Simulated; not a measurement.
# BaIn2Ir: a trial structure relaxed, part 2 of 2

Where does BaIn2Ir go from the start given, layered alpha-NaFeO2 type (R-3m, No. 166)?

DFT PBE, scalar-relativistic, plane waves, PAW. Earlier steps stand in the parts before.

**4. Relaxing cell and atoms**


The input, input.yaml:

```yaml
crystal:
  lattice:
    - [2.2905847213, 1.3224697055, 6.3045324337]
    - [-2.2905847213, 1.3224697055, 6.3045324337]
    - [0.0, -2.6449394109, 6.3045324337]
  atoms:
    - { symbol: Ba, position: [0.0, 0.0, 0.0] }
    - { symbol: In, position: [0.2089494288, 0.2089494288, 0.2089494288] }
    - { symbol: In, position: [0.7910505712, 0.7910505712, 0.7910505712] }
    - { symbol: Ir, position: [0.5, 0.5, 0.5] }
basis:
  ecutwfc: 420
kpoints:
  mp_grid: { grid: [12, 12, 12] }
hamiltonian:
  xc: pbe
scf:
  occupations: { method: gaussian, width: 0.1 }
output:
  forces: true
  stress: true
  eigenvalues: true
relax:
  adjacent_minimum: "off"
  f_tol: 0.01
  max_steps: 80
  cell: { stress_tol: 0.05 }
```

On the command line:

```
$ dft run input.yaml --threads 1 --pin off --max-ram 2560MiB --backend cpu --events-out ev --progress --plain --runs-dir out
```

Output:

```text
Warning: RAYON_NUM_THREADS=1 ignored (pool sized by the plan → 1); use --threads N
basis.fft_grid_basis auto: the FFT boxes are laid along the combinations [[1, 0, -1], [0, 1, -1], [0, 0, 1]] of the cell's own vectors, 4.581, 4.581 and 6.837 Å long. The dense box has 32×32×48 points. Along the cell's own vectors, as sized, it would have 48×48×48, 2.25 times as many. Of the 12 symmetry operations that the crystal satisfies within crystal.symmetry.tolerance (time reversal apart; of a slab, those that keep its plane) the dense box along the cell's own vectors carries 12, and the one as laid loses 8 of those. basis.fft_grid_basis: typed keeps the cell's own vectors: state it where this run's energies or levels are differenced outside the engine with another run's, or held beside a run that keeps those vectors.
Engine: dft, aarch64-unknown-linux-gnu
Pseudopotentials: kind: paw
Pseudopotential: Ba, paw, valence charge 10, recommended cutoff 420 eV (normal), Ba.paw
Pseudopotential: In, paw, valence charge 13, recommended cutoff 420 eV (normal), In.paw
Pseudopotential: Ir, paw, valence charge 17, recommended cutoff 420 eV (normal), Ir.paw
Functional definition: PBE
  parameter kappa = 0.804
  parameter beta = 0.06672455060314922
  exchange = pbe_x(kappa = kappa, mu = beta*pi^2/3)
  correlation = pbe_c(beta = beta)
Crystal: 4 atoms, lattice volume = 114.587 Å³
Basis set: ecut = 420 eV, 2259 PW (Γ), FFT grids on a1−a3, a2−a3, a3, exchange–correlation on 64×64×96 points (8 copies of the dense FFT grid, shifted against one another)
Bands: 32, of which v1, the nominal top of the filled ones, is band 27 counted from 1 (26 counted from 0)
Symmetry: 12 space group operations
Space group: R-3m (ITA 166), of the structure as read, at distance tolerance 4.9e-5 Å
k-points: 189 of 1728
Non-local potential: Ba, projectors of the file, l = 0: 3, l = 1: 2, l = 2: 2, l = 3: 2
Non-local potential: In, projectors of the file, l = 0: 2, l = 1: 2, l = 2: 2, l = 3: 2
Non-local potential: Ir, projectors of the file, l = 0: 3, l = 1: 2, l = 2: 2, l = 3: 1
PAW form: soft (Blöchl's): semilocal exchange-correlation on the pseudo side does not see the compensation charge
PAW one-centre angular grid: Ba, 194 points (default); XC on 64 Gauss nodes
PAW one-centre angular grid: In, 590 points (default); XC on 64 Gauss nodes
PAW one-centre angular grid: Ir, 590 points (default); XC on 64 Gauss nodes
Initial density: superposition of atomic densities (neutral atoms: chi_scale 0, normalization atom), corrected by the library's trained network
Initial wavefunctions: pseudopotential atomic-orbital guess
Functional: x = pbe(κ = 0.804, μ = 0.2195149727645171), c = pbe(β = 0.06672455060314922)
SCF iter   1: F=—  HF=-29081.578641 eV  |F-HF|=—  |Δ(HF+E_count)|=         —  Δρ=3.95e-3  dr2=3.43e-2  ethr=1.77e-3  ⟨swp⟩=7.7  Hψ=28025  notcnv=0
preconditioner: auto → Kerker (q_TF=auto, 2.399 Å⁻¹)  [metal: Δε(μ)=0.007 eV  Ē_g=11.895 eV  σ=0.100 eV  W_gap=0.04  n_scr=28 (ndim 8)  ℏωp=22.7 eV  f_vac=0.000  D(μ)=2.79/eV (n_scr^D=22)]
SCF iter   2: F=—  HF=-29081.575684 eV  |F-HF|=—  |Δ(HF+E_count)|=   2.96e-3  Δρ=2.86e-3  dr2=1.72e-2  ethr=6.47e-5  ⟨swp⟩=2.0  Hψ=8047  notcnv=0
SCF iter   3: F=—  HF=-29081.573176 eV  |F-HF|=—  |Δ(HF+E_count)|=   2.51e-3  Δρ=1.53e-3  dr2=7.13e-3  ethr=3.24e-5  ⟨swp⟩=2.0  Hψ=7933  notcnv=0
SCF iter   4: F=—  HF=-29081.572666 eV  |F-HF|=—  |Δ(HF+E_count)|=   5.11e-4  Δρ=9.51e-4  dr2=2.91e-3  ethr=1.35e-5  ⟨swp⟩=1.0  Hψ=5951  notcnv=0
SCF iter   5: F=—  HF=-29081.572343 eV  |F-HF|=—  |Δ(HF+E_count)|=   3.23e-4  Δρ=1.43e-4  dr2=6.45e-5  ethr=5.49e-6  ⟨swp⟩=1.9  Hψ=7134  notcnv=0
SCF iter   6: F=—  HF=-29081.572341 eV  |F-HF|=—  |Δ(HF+E_count)|=   2.17e-6  Δρ=3.68e-5  dr2=2.14e-6  ethr=1.22e-7  ⟨swp⟩=2.1  Hψ=10596  notcnv=0
SCF iter   7: F=—  HF=-29081.572341 eV  |F-HF|=—  |Δ(HF+E_count)|=   6.78e-7  Δρ=1.70e-5  dr2=6.24e-7  ethr=4.04e-9  ⟨swp⟩=2.0  Hψ=10753  notcnv=0
SCF iter   8: F=—  HF=-29081.572341 eV  |F-HF|=—  |Δ(HF+E_count)|=   1.98e-8  Δρ=6.30e-6  dr2=1.30e-7  ethr=1.18e-9  ⟨swp⟩=1.9  Hψ=7390  notcnv=0
SCF iter   9: F=-29081.572341 eV  HF=-29081.572341 eV  |F-HF|=1.51e-8  |Δ(HF+E_count)|=   6.70e-9  Δρ=2.23e-6  dr2=1.83e-8  ethr=1.89e-10  ⟨swp⟩=6.8  Hψ=26808  notcnv=0
SCF 1 converged in 9 iterations: F = -29081.572341 eV  dr2 = 1.83e-8
relax step   1: F+E_penalty+E_count = -29081.57234120 eV  Δ(F+E_penalty+E_count) = +0.000e0 eV  max|allowed force component| = 1.161e-1 eV/Å  Δτ_max = 0.0000 Å  P = +0.320 GPa  Ω = 114.587 Å³  (9 SCF iters, dr2 threshold 1.00e-7 eV, accepted)
Crystal: 4 atoms, lattice volume = 115.763 Å³
Basis set: ecut = 420 eV, 2277 PW (Γ), FFT grids on a1−a3, a2−a3, a3, exchange–correlation on 64×64×96 points (8 copies of the dense FFT grid, shifted against one another)
Initial density: handed on by an earlier stage of this run
Initial wavefunctions: those handed on with the density
iter 1 solved again at ethr=4.17e-5 eV; its pass at ethr=3.10e-3 eV (dr2=2.21e-2 eV) is discarded
SCF iter   1: F=—  HF=-29081.591933 eV  |F-HF|=—  |Δ(HF+E_count)|=         —  Δρ=2.59e-3  dr2=2.21e-2  ethr=4.17e-5  ⟨swp⟩=2.1  Hψ=33620  notcnv=0
preconditioner: auto → Kerker (q_TF=auto, 2.395 Å⁻¹)  [metal: Δε(μ)=0.012 eV  Ē_g=11.878 eV  σ=0.100 eV  W_gap=0.07  n_scr=28 (ndim 8)  ℏωp=22.6 eV  f_vac=0.000  D(μ)=2.82/eV (n_scr^D=22)]
SCF iter   2: F=—  HF=-29081.589574 eV  |F-HF|=—  |Δ(HF+E_count)|=   2.36e-3  Δρ=1.33e-3  dr2=8.13e-3  ethr=4.17e-5  ⟨swp⟩=1.0  Hψ=6059  notcnv=0
SCF iter   3: F=—  HF=-29081.588213 eV  |F-HF|=—  |Δ(HF+E_count)|=   1.36e-3  Δρ=2.78e-4  dr2=4.48e-4  ethr=1.53e-5  ⟨swp⟩=2.1  Hψ=9397  notcnv=0
SCF iter   4: F=—  HF=-29081.588107 eV  |F-HF|=—  |Δ(HF+E_count)|=   1.06e-4  Δρ=7.79e-5  dr2=1.64e-5  ethr=8.44e-7  ⟨swp⟩=2.0  Hψ=9560  notcnv=0
SCF iter   5: F=—  HF=-29081.588103 eV  |F-HF|=—  |Δ(HF+E_count)|=   3.63e-6  Δρ=3.05e-5  dr2=1.72e-6  ethr=3.10e-8  ⟨swp⟩=2.1  Hψ=10953  notcnv=0
SCF iter   6: F=-29081.588104 eV  HF=-29081.588104 eV  |F-HF|=1.42e-8  |Δ(HF+E_count)|=   2.87e-7  Δρ=8.93e-6  dr2=1.35e-7  ethr=7.55e-10  ⟨swp⟩=7.4  Hψ=32980  notcnv=0
SCF 2 converged in 6 iterations: F = -29081.588104 eV  dr2 = 1.35e-7
relax step   2: F+E_penalty+E_count = -29081.58810379 eV  Δ(F+E_penalty+E_count) = -1.576e-2 eV  max|allowed force component| = 2.665e-2 eV/Å  Δτ_max = 0.0379 Å  P = -0.378 GPa  Ω = 115.763 Å³  energy of the carried Pulay correction = -2.617e-4 eV  (6 SCF iters, dr2 threshold 4.00e-7 eV, accepted)
Crystal: 4 atoms, lattice volume = 114.803 Å³
iter 1 solved again at ethr=3.02e-6 eV; its pass at ethr=3.10e-3 eV (dr2=1.60e-3 eV) is discarded
SCF iter   1: F=—  HF=-29081.590780 eV  |F-HF|=—  |Δ(HF+E_count)|=         —  Δρ=8.66e-4  dr2=1.19e-3  ethr=3.02e-6  ⟨swp⟩=3.0  Hψ=37246  notcnv=0
preconditioner: auto → Kerker (q_TF=auto, 2.399 Å⁻¹)  [metal: Δε(μ)=0.006 eV  Ē_g=11.868 eV  σ=0.100 eV  W_gap=0.03  n_scr=28 (ndim 8)  ℏωp=22.7 eV  f_vac=0.000  D(μ)=2.76/eV (n_scr^D=22)]
SCF iter   2: F=—  HF=-29081.590622 eV  |F-HF|=—  |Δ(HF+E_count)|=   1.57e-4  Δρ=4.48e-4  dr2=3.33e-4  ethr=2.24e-6  ⟨swp⟩=1.1  Hψ=6065  notcnv=0
SCF iter   3: F=—  HF=-29081.590578 eV  |F-HF|=—  |Δ(HF+E_count)|=   4.43e-5  Δρ=1.06e-4  dr2=2.08e-5  ethr=6.28e-7  ⟨swp⟩=2.3  Hψ=10963  notcnv=0
SCF iter   4: F=—  HF=-29081.590575 eV  |F-HF|=—  |Δ(HF+E_count)|=   2.35e-6  Δρ=5.88e-5  dr2=6.03e-6  ethr=3.92e-8  ⟨swp⟩=2.0  Hψ=10962  notcnv=0
SCF iter   5: F=—  HF=-29081.590574 eV  |F-HF|=—  |Δ(HF+E_count)|=   1.12e-6  Δρ=1.39e-5  dr2=5.49e-7  ethr=1.14e-8  ⟨swp⟩=2.0  Hψ=10894  notcnv=0
SCF iter   6: F=-29081.590574 eV  HF=-29081.590574 eV  |F-HF|=1.95e-8  |Δ(HF+E_count)|=   1.34e-9  Δρ=5.75e-6  dr2=6.53e-8  ethr=7.55e-10  ⟨swp⟩=6.8  Hψ=27486  notcnv=0
SCF 3 converged in 6 iterations: F = -29081.590574 eV  dr2 = 6.53e-8
relax step   3: F+E_penalty+E_count = -29081.59057427 eV  Δ(F+E_penalty+E_count) = -2.470e-3 eV  max|allowed force component| = 2.628e-2 eV/Å  Δτ_max = 0.0096 Å  P = +0.022 GPa  Ω = 114.803 Å³  energy of the carried Pulay correction = -4.819e-5 eV  (6 SCF iters, dr2 threshold 4.00e-7 eV, accepted)
Crystal: 4 atoms, lattice volume = 114.714 Å³
Basis set: ecut = 420 eV, 2247 PW (Γ), FFT grids on a1−a3, a2−a3, a3, exchange–correlation on 64×64×96 points (8 copies of the dense FFT grid, shifted against one another)
iter 1 solved again at ethr=7.31e-7 eV; its pass at ethr=3.10e-3 eV (dr2=3.88e-4 eV) is discarded
SCF iter   1: F=—  HF=-29081.590778 eV  |F-HF|=—  |Δ(HF+E_count)|=         —  Δρ=3.81e-4  dr2=3.93e-4  ethr=7.31e-7  ⟨swp⟩=2.7  Hψ=30461  notcnv=0
preconditioner: auto → Kerker (q_TF=auto, 2.399 Å⁻¹)  [metal: Δε(μ)=0.006 eV  Ē_g=11.866 eV  σ=0.100 eV  W_gap=0.03  n_scr=28 (ndim 8)  ℏωp=22.7 eV  f_vac=0.000  D(μ)=2.74/eV (n_scr^D=22)]
SCF iter   2: F=—  HF=-29081.590742 eV  |F-HF|=—  |Δ(HF+E_count)|=   3.62e-5  Δρ=1.79e-4  dr2=1.17e-4  ethr=7.31e-7  ⟨swp⟩=1.7  Hψ=6184  notcnv=0
SCF iter   3: F=—  HF=-29081.590725 eV  |F-HF|=—  |Δ(HF+E_count)|=   1.67e-5  Δρ=3.50e-5  dr2=8.39e-6  ethr=2.21e-7  ⟨swp⟩=1.7  Hψ=6802  notcnv=0
SCF iter   4: F=—  HF=-29081.590722 eV  |F-HF|=—  |Δ(HF+E_count)|=   3.55e-6  Δρ=1.25e-5  dr2=4.04e-7  ethr=1.58e-8  ⟨swp⟩=2.0  Hψ=9942  notcnv=0
iter 5 did not close the SCF: its close was put off for the readings that it lacked (scf_convergence_deferred on its scf_iter line)
SCF iter   5: F=-29081.590722 eV  HF=-29081.590722 eV  |F-HF|=1.29e-8  |Δ(HF+E_count)|=   8.83e-8  Δρ=3.88e-6  dr2=3.11e-8  ethr=7.62e-10  ⟨swp⟩=2.1  Hψ=11002  notcnv=0
SCF iter   6: F=-29081.590722 eV  HF=-29081.590722 eV  |F-HF|=1.49e-10  |Δ(HF+E_count)|=   1.60e-9  Δρ=9.34e-7  dr2=1.34e-9  ethr=5.86e-11  ⟨swp⟩=3.4  Hψ=26417  notcnv=0
SCF 4 converged in 6 iterations: F = -29081.590722 eV  dr2 = 1.34e-9
relax step   4: F+E_penalty+E_count = -29081.59072174 eV  Δ(F+E_penalty+E_count) = -1.475e-4 eV  max|allowed force component| = 6.664e-3 eV/Å  Δτ_max = 0.0063 Å  P = -0.019 GPa  Ω = 114.714 Å³  energy of the carried Pulay correction = -2.842e-5 eV  (6 SCF iters, dr2 threshold 4.32e-8 eV, accepted)
Basis set: ecut = 420 eV, 2247 PW (Γ), FFT grids on a1−a3, a2−a3, a3, exchange–correlation on 64×64×90 points (8 copies of the dense FFT grid, shifted against one another)
Initial wavefunctions: pseudopotential atomic-orbital guess (no wavefunctions were taken with the density)
iter 1 solved again at ethr=8.73e-6 eV; its pass at ethr=3.10e-3 eV (dr2=4.63e-3 eV) is discarded
SCF iter   1: F=—  HF=-29081.590763 eV  |F-HF|=—  |Δ(HF+E_count)|=         —  Δρ=6.65e-5  dr2=2.99e-7  ethr=8.73e-6  ⟨swp⟩=2.4  Hψ=40292  notcnv=0
eigensolver tolerance schedule: the retry pair's looser diagonalisation over-reported the residual by 15477.26 of it (diagonalisation noise at an unbounded share of the residual, at the tolerance the schedule requests for it); recorded, not acted on — ethr = c·dr2/N_el stays at c = 1.0e-1
preconditioner: auto → Kerker (q_TF=auto, 2.399 Å⁻¹)  [metal: Δε(μ)=0.005 eV  Ē_g=11.869 eV  σ=0.100 eV  W_gap=0.03  n_scr=28 (ndim 8)  ℏωp=22.7 eV  f_vac=0.000  D(μ)=2.75/eV (n_scr^D=22)]
SCF iter   2: F=—  HF=-29081.590792 eV  |F-HF|=—  |Δ(HF+E_count)|=   2.84e-5  Δρ=3.40e-5  dr2=7.87e-8  ethr=5.64e-10  ⟨swp⟩=3.7  Hψ=16223  notcnv=0
SCF iter   3: F=—  HF=-29081.590801 eV  |F-HF|=—  |Δ(HF+E_count)|=   9.14e-6  Δρ=1.52e-6  dr2=1.09e-9  ethr=1.48e-10  ⟨swp⟩=2.0  Hψ=10016  notcnv=0
SCF iter   4: F=—  HF=-29081.590801 eV  |F-HF|=—  |Δ(HF+E_count)|=   3.43e-9  Δρ=3.84e-7  dr2=9.33e-11  ethr=2.05e-12  ⟨swp⟩=2.1  Hψ=10891  notcnv=0
iter 5 did not close the SCF: its close was put off for the readings that it lacked (scf_convergence_deferred on its scf_iter line)
SCF iter   5: F=-29081.590801 eV  HF=-29081.590801 eV  |F-HF|=7.28e-12  |Δ(HF+E_count)|=  3.64e-11  Δρ=8.14e-8  dr2=1.12e-11  ethr=1.00e-12  ⟨swp⟩=1.0  Hψ=6056  notcnv=0
SCF iter   6: F=-29081.590801 eV  HF=-29081.590801 eV  |F-HF|=3.64e-12  |Δ(HF+E_count)|=  1.82e-11  Δρ=2.52e-8  dr2=1.64e-12  ethr=1.00e-12  ⟨swp⟩=3.1  Hψ=23002  notcnv=0
SCF 5 converged in 6 iterations: F = -29081.590801 eV  dr2 = 1.64e-12
relax step   5: F+E_penalty+E_count = -29081.59080091 eV  Δ(F+E_penalty+E_count) = -7.918e-5 eV  max|allowed force component| = 6.753e-3 eV/Å  Δτ_max = 0.0000 Å  P = -0.022 GPa  Ω = 114.714 Å³  stress off target by 3.70e-2 GPa  SCF on the basis re-selected at this cell (its energy is not comparable with the rows above)  (6 SCF iters)
basis re-selected at this cell: Δ(F+E_penalty+E_count) = -7.918e-5 eV, ΔP = -0.002 GPa vs the last step (what re-selecting the basis moved, of the pressure what is left beyond the Pulay correction that the steps carried, after the strain that the cell walked since its last selection, with what the two solves' SCF thresholds leave and, on support functions, any second-order correction that the steps lacked; it is no measure of the basis error at this ecutwfc). The dense FFT grid was sized anew with the basis: this SCF ran on 32×32×45 points, the steps before it on 32×32×48, so part of this shift can come from that change (see relax.cell in the input reference). This SCF's stress stands 3.70e-2 GPa from its target on what of the cell is left free (relax.cell.stress_tol is 5.00e-2 GPa) and its largest allowed force component is 6.75e-3 eV/Å (relax.f_tol is 1.00e-2 eV/Å): within both
SCF converged after 6 iterations
Free energy (F): -29081.590801 eV
Harris-Foulkes:  -29081.590801 eV  (|F-HF|=3.64e-12)
Internal energy: -29081.577061 eV  (E = F + TS)
E sigma→0 (E₀):  -29081.583931 eV
Entropy (-TS):   -0.013740 eV (-3.435 meV/atom)
Fermi energy:    10.758789 eV
--- Per-component energies (eV) ---
  E_band       = -368.353396
  E_kinetic    = 1278.153609
  E_local      = -5603.449071  (includes V_loc(G=0)·N_el)
  E_nonlocal   = 863.855658
  E_hartree    = 2300.244986
  E_xc         = -867.063304
  E_vxc        = -634.748152  (∫ρ·V_xc dr)
  E_paw        = -22757.812220  (= ΣΔE_a)
  E_vpaw       = -872.655548  (= ΣTr[D̂ρ^β])
  E_aug_tail   = 0.000110  (compensation charges beyond the density's cutoff)
  E_ewald      = -4295.506829
  E_smearing   = -0.013740  (= −TS)
  E_closure    = -0.000000  (closes the sum)
  Σ components = -29081.590801   (vs F -29081.590801, Δ=0.00e0)
--- Forces (eV/Å), atoms counted from 1 ---
  atom   1  Ba     0.00000000     0.00000000     0.00000000
  atom   2  In    -0.00000000    -0.00000000    -0.00675317
  atom   3  In     0.00000000     0.00000000     0.00675317
  atom   4  Ir    -0.00000000     0.00000000    -0.00000000
  max |Σ_I F_I| component: 9.25e-18 eV/Å
--- Stress (GPa, compression-positive) ---
       -0.037013       0.000000       0.000000
        0.000000      -0.037013       0.000000
        0.000000       0.000000       0.009357
  P = ⅓ Tr σ = -0.0216 GPa (-0.216 kbar)
--- Band table (eV; the first three rows and the last of 189) ---
  k-point 0: bands = ["-80.3995", "-37.3599", "-37.3599", "-37.2077", "-17.4247", "-3.6733", "-3.6733", "-3.6016", "-3.6016", "-3.5951", "-3.4306", "-3.3182", "-3.3182", "-3.1926", "-3.1926", "-2.6747", "-2.4996", "-2.4996", "2.1849", "7.6339", "7.6339", "8.0480", "8.2451", "9.2627", "9.2627", "10.8725", "12.8477", "12.8477", "13.5226", "13.5920", "13.5920", "14.2237"]
  k-point 1: bands = ["-80.3995", "-37.3600", "-37.3599", "-37.2077", "-17.4235", "-3.6726", "-3.6724", "-3.6040", "-3.5969", "-3.5899", "-3.4293", "-3.3232", "-3.3226", "-3.2003", "-3.1933", "-2.6660", "-2.5215", "-2.5030", "2.2709", "7.3026", "7.6797", "8.2145", "8.4010", "9.2512", "9.2867", "10.8918", "12.3146", "12.6836", "13.1037", "13.3505", "13.6140", "14.3072"]
  k-point 2: bands = ["-80.3995", "-37.3601", "-37.3599", "-37.2077", "-17.4202", "-3.6694", "-3.6687", "-3.6145", "-3.5844", "-3.5706", "-3.4275", "-3.3357", "-3.3356", "-3.2215", "-3.1953", "-2.6444", "-2.5803", "-2.5120", "2.5246", "6.8346", "7.8156", "8.3421", "8.6578", "9.2207", "9.3764", "10.8181", "11.3829", "12.0809", "12.5986", "13.4608", "13.7500", "14.4952"]
  k-point 188: bands = ["-80.3996", "-37.3599", "-37.3599", "-37.2077", "-17.4242", "-3.6721", "-3.6721", "-3.5772", "-3.5674", "-3.5674", "-3.4326", "-3.3522", "-3.3522", "-3.1929", "-3.1929", "-2.7713", "-2.5062", "-2.5062", "2.6223", "6.5985", "7.7158", "7.7158", "9.1497", "9.3532", "9.3532", "11.9788", "12.0869", "12.0869", "12.8822", "12.9987", "13.8314", "13.8314"]
--- Relaxed structure (4 steps of the walk, 4 accepted, 1 SCFs on fresh bases) ---
  F+E_penalty+E_count = -29081.59080091 eV   max|allowed force component| = 6.753e-3 eV/Å   (the final SCF, on the basis selected at the relaxed cell)
  cell:  # Å, volume = 114.7143 Å³
    - [2.318099638100588, 1.3383554500820396, 6.162582757350345]
    - [-2.318099638100588, 1.3383554500820396, 6.162582757350345]
    - [2.3031919808403362e-33, -2.676710900115206, 6.162582757360959]
  atoms:
    - { symbol: Ba, position: [-9.171832562386368e-20, -9.171832562386357e-20, -9.171832562321141e-20] }
    - { symbol: In, position: [0.20677085233328052, 0.20677085233328052, 0.2067708523332805] }
    - { symbol: In, position: [0.7932291476667194, 0.7932291476667194, 0.7932291476667194] }
    - { symbol: Ir, position: [0.49999999999999994, 0.49999999999999994, 0.49999999999999994] }
```

Run time: 3.2 min. Hardware: 1 thread of Arm Neoverse V2, shared host; peak memory 0.77 GiB.

Relaxation path:

| step | energy from step 1 (eV/cell) | largest force component (eV/Å) | pressure (GPa) | volume (Å³) |
| --- | --- | --- | --- | --- |
| 1 | 0.0000 | 0.1161 | 0.32 | 114.59 |
| 2 | -0.0158 | 0.0266 | -0.38 | 115.76 |
| 3 | -0.0182 | 0.0263 | 0.02 | 114.80 |
| 4 | -0.0184 | 0.0067 | -0.02 | 114.71 |
| 5 | -0.0185 | 0.0068 | -0.02 | 114.71 |

Step 1 is the start. Step 5 repeats the geometry before it on a plane-wave basis chosen anew for that cell, so its energy need not be comparable with the rows above.

Lengths and angles in the start's conventional setting:

|  | before | after | change |
| --- | --- | --- | --- |
| a (Å) | 4.581 | 4.636 | +1.2 % |
| b (Å) | 4.581 | 4.636 | +1.2 % |
| c (Å) | 18.914 | 18.488 | -2.3 % |
| volume (Å³/atom) | 28.65 | 28.68 | +0.1 % |
| shortest distance (Å) | 2.763 | 2.778 | +0.5 % |
| space group (0.01 Å) | R-3m | R-3m | same |

Forces and stress were held to the start's 12 operations: a distortion of lower symmetry was not tested.

**5. Results**

This closing draws on all 2 parts. Changes of volume or cell count from the first structure of part 1.

Formation energies count from the elements, computed with the same settings in runs not shown here.

```
                          quantity                                                                        value
               cell (conventional)  a = 4.636 Å, b = 4.636 Å, c = 18.488 Å, α = 90.00°, β = 90.00°, γ = 120.00°
                       space group                                                               R-3m (No. 166)
                            volume                                                                28.68 Å³/atom
                   gap on the mesh                                                                 none (metal)
formation energy from the elements                                                               -0.261 eV/atom
```

In words: The space group stayed R-3m, and from the first guess the volume went from 25.49 to 28.68 Å³/atom. With -0.26 eV/atom it lies under the elements, which doesn't yet make it stable against other compounds of them. Spin-orbit coupling is left out for Ir.
